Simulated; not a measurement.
# MnW: magnetic states, part 2 of 3

Aim, for MnW: find which magnetic order is lowest.

DFT PBE, scalar-relativistic, plane waves, PAW. The steps go on from the part before.

## Step 3: Relaxing from the start: ferromagnetic

input.yaml reads:

```yaml
crystal:
  lattice:
    - [1.7729836481, 1.7729836481, 3.745269389]
    - [1.7729836481, 3.745269389, 1.7729836481]
    - [3.745269389, 1.7729836481, 1.7729836481]
  atoms:
    - { symbol: Mn, position: [0.0, 0.0, 0.0], spin: 4.0 }
    - { symbol: W, position: [0.5, 0.5, 0.5] }
basis:
  ecutwfc: 420
kpoints:
  mp_grid: { grid: [18, 18, 18] }
hamiltonian:
  xc: pbe
scf:
  occupations: { method: gaussian, width: 0.1 }
  lower_state_search: "off"
output:
  forces: true
  stress: true
  eigenvalues: true
  populations: true
magnetization:
  spin_polarized: true
relax:
  adjacent_minimum: "off"
  f_tol: 0.01
  max_steps: 60
  cell: { stress_tol: 0.05 }
```

Command:

```sh
> dft run input.yaml --threads 1 --pin off --max-ram 2560MiB --backend cpu --events-out ev --progress --plain --runs-dir out
```

The log of the run:

```text
Warning: RAYON_NUM_THREADS=1 ignored (pool sized by the plan → 1); use --threads N
basis.fft_grid_basis auto: the FFT boxes are laid along the combinations [[1, 0, -1], [0, 1, -1], [0, 0, 1]] of the cell's own vectors, 2.789, 2.789 and 4.507 Å long. The dense box has 20×20×32 points. Along the cell's own vectors, as sized, it would have 32×32×32, 2.56 times as many. Of the 12 symmetry operations that the crystal satisfies within crystal.symmetry.tolerance (time reversal apart; of a slab, those that keep its plane) the dense box along the cell's own vectors carries 12, and the one as laid loses 8 of those. basis.fft_grid_basis: typed keeps the cell's own vectors: state it where this run's energies or levels are differenced outside the engine with another run's, or held beside a run that keeps those vectors.
Engine: dft, x86_64-unknown-linux-gnu
Pseudopotentials: kind: paw
Pseudopotential: Mn, paw, valence charge 15, recommended cutoff 420 eV (normal), Mn.paw
Pseudopotential: W, paw, valence charge 14, recommended cutoff 420 eV (normal), W.paw
Functional definition: PBE
  parameter kappa = 0.804
  parameter beta = 0.06672455060314922
  exchange = pbe_x(kappa = kappa, mu = beta*pi^2/3)
  correlation = pbe_c(beta = beta)
Crystal: 2 atoms, lattice volume = 28.362 Å³
Basis set: ecut = 420 eV, 549 PW (Γ), FFT grids on a1−a3, a2−a3, a3, exchange–correlation on 40×40×64 points (8 copies of the dense FFT grid, shifted against one another)
Bands: 21, of which v1, the nominal top of the filled ones, is band 15 counted from 1 (14 counted from 0)
Symmetry: 12 space group operations
Space group: R-3m (ITA 166), of the structure as read, at distance tolerance 3.0e-5 Å
Magnetic group: BNS 166.97 (UNI 1327), of the structure as read, at distance tolerance 3.0e-5 Å
k-points: 580 of 5832
Non-local potential: Mn, projectors of the file, l = 0: 3, l = 1: 2, l = 2: 3, l = 3: 1
Non-local potential: W, projectors of the file, l = 0: 3, l = 1: 2, l = 2: 2, l = 3: 1
PAW form: soft (Blöchl's): semilocal exchange-correlation on the pseudo side does not see the compensation charge
PAW one-centre angular grid: Mn, 590 points (default); XC on 64 Gauss nodes
PAW one-centre angular grid: W, 590 points (default); XC on 64 Gauss nodes
Initial density: superposition of atomic densities (chi_scale 0.1, normalization cell, long waves kept (reshape's long-wave potential 0.00 eV rms))
Starting moments: Σ|m| = 4 μB on 1 of 2 sites
Initial wavefunctions: pseudopotential atomic-orbital guess
Functional: x = pbe(κ = 0.804, μ = 0.2195149727645171), c = pbe(β = 0.06672455060314922)
SCF iter   1: F=—  HF=-14288.829225 eV  |F-HF|=—  |Δ(HF+E_count)|=         —  Δρ=3.48e-1 (↑1.02e-1 ↓3.48e-1)  dr2=8.25e1  dr2_m=5.62e0  M=1.271 μB ∫|m|=1.629 μB  β_m=0.30  ethr=3.10e-3  ⟨swp⟩=4.1  Hψ=91403  notcnv=0
preconditioner: auto → none  [metal: Δε(μ)=0.003 eV  Ē_g=8.041 eV  σ=0.100 eV  W_gap=0.02  n_scr=8 (ndim 8)  ℏωp=25.1 eV  f_vac=0.000  D(μ)=1.43/eV (n_scr^D=16)  sad-step TF]
SCF iter   2: F=—  HF=-14284.091379 eV  |F-HF|=—  |Δ(HF+E_count)|=    4.74e0  Δρ=2.10e-1 (↑2.10e-1 ↓3.56e-2)  dr2=1.01e1  dr2_m=2.70e0  M=2.179 μB ∫|m|=2.655 μB  β_m=0.30  ethr=3.10e-3  ⟨swp⟩=3.7  Hψ=64273  notcnv=0  defer=1334
SCF iter   3: F=—  HF=-14282.630423 eV  |F-HF|=—  |Δ(HF+E_count)|=    1.46e0  Δρ=9.39e-2 (↑9.39e-2 ↓3.26e-2)  dr2=1.15e0  dr2_m=9.70e-1  M=2.578 μB ∫|m|=3.125 μB  β_m=0.30  ethr=3.10e-3  ⟨swp⟩=3.0  Hψ=58246  notcnv=0  defer=1247
SCF iter   4: F=—  HF=-14282.548695 eV  |F-HF|=—  |Δ(HF+E_count)|=   8.17e-2  Δρ=5.37e-2 (↑5.37e-2 ↓5.17e-2)  dr2=2.94e-2  dr2_m=7.09e-1  M=2.589 μB ∫|m|=3.196 μB  β_m=0.30  ethr=3.10e-3  ⟨swp⟩=2.3  Hψ=37871  notcnv=0  defer=1246
SCF iter   5: F=—  HF=-14282.653419 eV  |F-HF|=—  |Δ(HF+E_count)|=   1.05e-1  Δρ=4.53e-2 (↑4.53e-2 ↓4.35e-2)  dr2=4.51e-3  dr2_m=5.10e-1  M=2.448 μB ∫|m|=3.094 μB  β_m=0.30  ethr=1.01e-4  ⟨swp⟩=2.2  Hψ=46284  notcnv=0  defer=1237
Mixer restart at iter 5: flushing history
spin-set hold released at iteration 5 (the charge has settled, or the pull on large starting moments outlasts its swing): the magnetisation degrees of freedom join the quasi-Newton model from the next iteration; the mixer history was flushed
SCF iter   6: F=—  HF=-14282.717893 eV  |F-HF|=—  |Δ(HF+E_count)|=   6.45e-2  Δρ=3.98e-2 (↑3.74e-2 ↓3.98e-2)  dr2=1.15e-2  dr2_m=3.86e-1  M=2.328 μB ∫|m|=2.984 μB  β_m=0.42  ethr=1.56e-5  ⟨swp⟩=2.4  Hψ=35585  notcnv=0  defer=1235
SCF iter   7: F=—  HF=-14283.642406 eV  |F-HF|=—  |Δ(HF+E_count)|=   9.25e-1  Δρ=1.19e-1 (↑1.19e-1 ↓4.84e-2)  dr2=1.17e1  dr2_m=4.02e-1  M=1.874 μB ∫|m|=2.474 μB  β_m=0.08  ethr=1.56e-5  ⟨swp⟩=4.0  Hψ=65488  notcnv=0  defer=1231  recentre
SCF iter   8: F=—  HF=-14282.795174 eV  |F-HF|=—  |Δ(HF+E_count)|=   8.47e-1  Δρ=3.05e-2 (↑2.74e-2 ↓3.05e-2)  dr2=1.02e-2  dr2_m=2.17e-1  M=2.170 μB ∫|m|=2.818 μB  β_m=0.25  ethr=1.56e-5  ⟨swp⟩=2.7  Hψ=60211  notcnv=0  defer=1302
SCF iter   9: F=—  HF=-14282.899933 eV  |F-HF|=—  |Δ(HF+E_count)|=   1.05e-1  Δρ=1.17e-2 (↑1.17e-2 ↓6.78e-3)  dr2=1.18e-2  dr2_m=2.14e-2  M=1.648 μB ∫|m|=2.246 μB  β_m=0.62  ethr=1.56e-5  ⟨swp⟩=2.5  Hψ=51720  notcnv=0  defer=1325
SCF iter  10: F=—  HF=-14282.910931 eV  |F-HF|=—  |Δ(HF+E_count)|=   1.10e-2  Δρ=4.96e-3 (↑2.33e-3 ↓4.96e-3)  dr2=7.90e-3  dr2_m=2.98e-3  M=1.518 μB ∫|m|=2.004 μB  β_m=0.74  ethr=1.56e-5  ⟨swp⟩=2.2  Hψ=41926  notcnv=0  defer=1324
SCF iter  11: F=—  HF=-14282.914082 eV  |F-HF|=—  |Δ(HF+E_count)|=   3.15e-3  Δρ=1.93e-3 (↑1.93e-3 ↓1.62e-3)  dr2=9.76e-4  dr2_m=4.71e-4  M=1.498 μB ∫|m|=1.914 μB  β_m=0.73  ethr=1.56e-5  ⟨swp⟩=2.4  Hψ=38768  notcnv=0  defer=1321
SCF iter  12: F=—  HF=-14282.914553 eV  |F-HF|=—  |Δ(HF+E_count)|=   4.71e-4  Δρ=1.31e-3 (↑1.31e-3 ↓4.03e-4)  dr2=5.83e-4  dr2_m=7.27e-5  M=1.488 μB ∫|m|=1.865 μB  β_m=0.64  ethr=3.36e-6  ⟨swp⟩=2.0  Hψ=38112  notcnv=0  defer=1321
SCF iter  13: F=—  HF=-14282.914524 eV  |F-HF|=—  |Δ(HF+E_count)|=   2.89e-5  Δρ=4.14e-4 (↑4.14e-4 ↓2.34e-4)  dr2=1.31e-4  dr2_m=5.44e-6  M=1.484 μB ∫|m|=1.854 μB  β_m=0.73  ethr=2.01e-6  ⟨swp⟩=2.2  Hψ=30665  notcnv=0  defer=1321
SCF iter  14: F=—  HF=-14282.914522 eV  |F-HF|=—  |Δ(HF+E_count)|=   2.42e-6  Δρ=1.24e-4 (↑1.24e-4 ↓6.42e-5)  dr2=2.57e-6  dr2_m=2.15e-6  M=1.483 μB ∫|m|=1.851 μB  β_m=0.76  ethr=4.53e-7  ⟨swp⟩=1.0  Hψ=23104  notcnv=0  defer=1321
SCF iter  15: F=—  HF=-14282.914522 eV  |F-HF|=—  |Δ(HF+E_count)|=   1.28e-7  Δρ=2.88e-5 (↑1.49e-5 ↓2.88e-5)  dr2=9.53e-8  dr2_m=1.07e-7  M=1.481 μB ∫|m|=1.846 μB  β_m=0.81  ethr=3.45e-10  ⟨swp⟩=8.8  Hψ=132664  notcnv=0
iter 16 did not close the SCF: its close was put off for a magnetic moment that had not settled (scf_convergence_deferred on its scf_iter line)
SCF iter  16: F=-14282.914522 eV  HF=-14282.914522 eV  |F-HF|=2.07e-9  |Δ(HF+E_count)|=   1.44e-7  Δρ=1.06e-5 (↑6.62e-6 ↓1.06e-5)  dr2=2.21e-8  dr2_m=1.40e-8  M=1.480 μB ∫|m|=1.845 μB  β_m=0.91  ethr=3.29e-10  ⟨swp⟩=4.7  Hψ=88153  notcnv=0
SCF iter  17: F=—  HF=-14282.914522 eV  |F-HF|=—  |Δ(HF+E_count)|=   3.29e-8  Δρ=1.29e-5 (↑1.29e-5 ↓4.83e-6)  dr2=1.14e-7  dr2_m=5.65e-9  M=1.480 μB ∫|m|=1.845 μB  β_m=0.86  ethr=7.62e-11  ⟨swp⟩=2.0  Hψ=38822  notcnv=0  recentre
SCF iter  18: F=—  HF=-14282.914522 eV  |F-HF|=—  |Δ(HF+E_count)|=   4.97e-9  Δρ=1.03e-5 (↑1.03e-5 ↓7.71e-6)  dr2=1.31e-7  dr2_m=6.62e-10  M=1.480 μB ∫|m|=1.845 μB  β_m=0.59  ethr=7.62e-11  ⟨swp⟩=2.2  Hψ=35196  notcnv=0
SCF iter  19: F=-14282.914522 eV  HF=-14282.914522 eV  |F-HF|=2.35e-8  |Δ(HF+E_count)|=   6.03e-9  Δρ=4.60e-6 (↑4.60e-6 ↓3.38e-6)  dr2=2.51e-8  dr2_m=1.46e-10  M=1.480 μB ∫|m|=1.845 μB  ethr=7.62e-11  ⟨swp⟩=2.1  Hψ=62842  notcnv=0
SCF 1 converged in 19 iterations: F = -14282.914522 eV  dr2 = 2.51e-8
relax step   1: F+E_penalty+E_count = -14282.91452198 eV  Δ(F+E_penalty+E_count) = +0.000e0 eV  max|allowed force component| = 9.677e-29 eV/Å  Δτ_max = 0.0000 Å  P = -0.018 GPa  Ω = 28.362 Å³  (19 SCF iters, dr2 threshold 1.00e-7 eV, accepted)
Initial density: handed on by an earlier stage of this run
Starting moments: Σ|m| = 4 μB on 1 of 2 sites; this step starts from the density that it was given
Initial wavefunctions: pseudopotential atomic-orbital guess (no wavefunctions were taken with the density)
iter 1 solved again at ethr=2.14e-8 eV; its pass at ethr=3.10e-3 eV (dr2=6.21e-6 eV) is discarded
SCF iter   1: F=—  HF=-14282.914522 eV  |F-HF|=—  |Δ(HF+E_count)|=         —  Δρ=3.72e-6 (↑3.72e-6 ↓2.96e-6)  dr2=1.73e-8  dr2_m=7.92e-11  M=1.480 μB ∫|m|=1.845 μB  β_m=0.30  ethr=2.14e-8  ⟨swp⟩=3.0  Hψ=167622  notcnv=0
preconditioner: auto → none  [metal: Δε(μ)=0.002 eV  Ē_g=6.602 eV  σ=0.100 eV  W_gap=0.01  n_scr=8 (ndim 8)  ℏωp=25.1 eV  f_vac=0.000  D(μ)=2.12/eV (n_scr^D=28)]
SCF iter   2: F=—  HF=-14282.914522 eV  |F-HF|=—  |Δ(HF+E_count)|=   4.34e-7  Δρ=1.24e-5 (↑1.24e-5 ↓1.06e-5)  dr2=2.14e-7  dr2_m=4.47e-10  M=1.480 μB ∫|m|=1.845 μB  β_m=0.30  ethr=5.97e-11  ⟨swp⟩=2.3  Hψ=37396  notcnv=0
SCF iter   3: F=—  HF=-14282.914522 eV  |F-HF|=—  |Δ(HF+E_count)|=   1.28e-8  Δρ=1.06e-6 (↑1.06e-6 ↓4.28e-7)  dr2=7.70e-10  dr2_m=4.20e-11  M=1.480 μB ∫|m|=1.845 μB  β_m=0.35  ethr=5.97e-11  ⟨swp⟩=2.0  Hψ=29379  notcnv=0
SCF iter   4: F=—  HF=-14282.914522 eV  |F-HF|=—  |Δ(HF+E_count)|=  1.82e-11  Δρ=3.45e-7 (↑2.59e-7 ↓3.45e-7)  dr2=8.80e-12  dr2_m=2.31e-11  M=1.480 μB ∫|m|=1.845 μB  β_m=0.58  ethr=1.00e-12  ⟨swp⟩=4.8  Hψ=107919  notcnv=0
SCF iter   5: F=-14282.914522 eV  HF=-14282.914522 eV  |F-HF|=1.82e-12  |Δ(HF+E_count)|=  3.09e-11  Δρ=2.13e-7 (↑2.13e-7 ↓2.01e-7)  dr2=1.27e-12  dr2_m=1.11e-11  M=1.480 μB ∫|m|=1.845 μB  ethr=1.00e-12  ⟨swp⟩=5.1  Hψ=87003  notcnv=0
SCF 2 converged in 5 iterations: F = -14282.914522 eV  dr2 = 1.27e-12
relax step   2: F+E_penalty+E_count = -14282.91452200 eV  Δ(F+E_penalty+E_count) = -2.208e-8 eV  max|allowed force component| = 9.677e-29 eV/Å  Δτ_max = 0.0000 Å  P = -0.017 GPa  Ω = 28.362 Å³  stress off target by 4.35e-2 GPa  SCF on the basis re-selected at this cell (its energy is not comparable with the rows above)  (5 SCF iters)
basis re-selected at this cell: Δ(F+E_penalty+E_count) = -2.208e-8 eV, ΔP = +0.001 GPa vs the last step (what re-selecting the basis moved, of the pressure what is left beyond the Pulay correction that the steps carried, after the strain that the cell walked since its last selection, with what the two solves' SCF thresholds leave and, on support functions, any second-order correction that the steps lacked; it is no measure of the basis error at this ecutwfc). This SCF's stress stands 4.35e-2 GPa from its target on what of the cell is left free (relax.cell.stress_tol is 5.00e-2 GPa) and its largest allowed force component is 9.68e-29 eV/Å (relax.f_tol is 1.00e-2 eV/Å): within both
SCF converged after 5 iterations
Magnetization: 1.4802 μB (15.2401 up, 13.7599 down)
Absolute magnetization: 1.8454 μB (∫|ρ↑−ρ↓|, with the PAW one-centre terms)
Spin contamination: 0.1217 ħ² per cell (⟨S²⟩ above its minimum at these occupations)
Per-site moments (μB) at R_I (Å): [(1.6193433641644375, 1.0931990707489085), (-0.11926066288897183, 1.0931990707489085)]
Free energy (F): -14282.914522 eV
Harris-Foulkes:  -14282.914522 eV  (|F-HF|=1.82e-12)
Internal energy: -14282.903925 eV  (E = F + TS)
E sigma→0 (E₀):  -14282.909224 eV
Entropy (-TS):   -0.010597 eV (-5.298 meV/atom)
Fermi energy:    19.926657 eV
--- Per-component energies (eV) ---
  E_band       = -272.036068
  E_kinetic    = 755.807887
  E_local      = -2388.536740  (includes V_loc(G=0)·N_el)
  E_nonlocal   = 240.418956
  E_hartree    = 963.155749
  E_xc         = -381.189797
  E_vxc        = -385.108137  (∫ρ·V_xc dr)
  E_paw        = -9860.843341  (= ΣΔE_a)
  E_vpaw       = -420.929469  (= ΣTr[D̂ρ^β])
  E_aug_tail   = -0.000070  (compensation charges beyond the density's cutoff)
  E_ewald      = -3611.716570
  E_smearing   = -0.010597  (= −TS)
  E_closure    = 0.000000  (closes the sum)
  Σ components = -14282.914522   (vs F -14282.914522, Δ=0.00e0)
--- Forces (eV/Å), atoms counted from 1 ---
  atom   1  Mn    -0.00000000    -0.00000000    -0.00000000
  atom   2  W     -0.00000000    -0.00000000    -0.00000000
  max |Σ_I F_I| component: 2.78e-28 eV/Å
--- Stress (GPa, compression-positive) ---
       -0.017369      -0.013086      -0.013086
       -0.013086      -0.017369      -0.013086
       -0.013086      -0.013086      -0.017369
  P = ⅓ Tr σ = -0.0174 GPa (-0.174 kbar)
--- Band table (eV; the first three rows and the last of 1160) ---
  k-point 0 ↑: bands = ["-59.9087", "-53.6206", "-28.6381", "-28.5677", "-28.5677", "-17.9150", "-17.3259", "-17.3259", "11.2626", "14.9296", "18.1945", "18.1945", "18.3597", "18.3597", "19.2176", "20.8259", "20.8259", "21.2397", "23.9429", "23.9429", "30.3826"]
  k-point 1 ↑: bands = ["-59.9080", "-53.6177", "-28.6371", "-28.5730", "-28.5690", "-17.9110", "-17.3610", "-17.3339", "11.3843", "15.0219", "18.1138", "18.2477", "18.3162", "18.3945", "19.2446", "20.6642", "20.8917", "21.0171", "23.8743", "24.2937", "30.3618"]
  k-point 2 ↑: bands = ["-59.9060", "-53.6096", "-28.6341", "-28.5882", "-28.5727", "-17.8995", "-17.4612", "-17.3569", "11.7381", "15.2884", "17.8888", "18.1916", "18.3967", "18.4904", "19.3114", "20.1856", "20.6631", "21.1021", "23.6789", "25.0634", "30.3232"]
  k-point 579 ↓: bands = ["-58.1195", "-53.6814", "-26.9626", "-26.7675", "-26.7675", "-18.0630", "-17.3930", "-17.3930", "12.8441", "14.9636", "18.6653", "19.4267", "19.6582", "19.6582", "20.0391", "20.0391", "20.9851", "20.9851", "22.8050", "22.8050", "33.6541"]
--- Relaxed structure (1 steps of the walk, 1 accepted, 1 SCFs on fresh bases) ---
  F+E_penalty+E_count = -14282.91452200 eV   max|allowed force component| = 9.677e-29 eV/Å   (the final SCF, on the basis selected at the relaxed cell)
  cell:  # Å, volume = 28.3623 Å³
    - [1.7729836481, 1.7729836481, 3.745269389]
    - [1.7729836481, 3.745269389, 1.7729836481]
    - [3.745269389, 1.7729836481, 1.7729836481]
  atoms:
    - { symbol: Mn, position: [0.0, 0.0, 0.0] }
    - { symbol: W, position: [0.5000000000000002, 0.5000000000000002, 0.5000000000000002] }
--- Löwdin populations: 2 sites ---
  site symbol       q [e]    m [muB]
     0     Mn     14.7369     1.7047
     1      W     13.9513    -0.1995
  spilling = 0.010750 (of n_electrons = 29.000000)
```

Run time: 4 min. Hardware: 1 thread of Intel Xeon at 2.50GHz (Skylake/Cascade Lake), shared host; peak memory 0.84 GiB.

The steps of the relaxation:

| step | E - E(step 1) (eV/cell) | largest force component (eV/Å) | pressure (GPa) | volume (Å³) |
| --- | --- | --- | --- | --- |
| 1 | 0.0000 | 0.0000 | -0.02 | 28.36 |
| 2 | 0.0000 | 0.0000 | -0.02 | 28.36 |

Step 1 is the start. Step 2 repeats the geometry before it on a plane-wave basis chosen anew for that cell, so its energy need not be comparable with the rows above.

Lengths and angles in the start's conventional setting:

|  | before | after | change |
| --- | --- | --- | --- |
| a (Å) | 2.789 | 2.789 | 0.0 % |
| b (Å) | 2.789 | 2.789 | 0.0 % |
| c (Å) | 12.629 | 12.629 | 0.0 % |
| volume (Å³/atom) | 14.18 | 14.18 | 0.0 % |
| shortest distance (Å) | 2.650 | 2.650 | 0.0 % |
| space group (0.01 Å) | R-3m | R-3m | same |

Forces and stress were held to the start's 12 operations: a distortion of lower symmetry was not tested.

Result: -7141.4546 eV/atom at zero smearing, volume 14.18 Å³/atom and no gap on the mesh. Site moments in spheres: Mn +1.62, W -0.12 μB; cell moment 1.48 μB.

[end of part 2 of 3]
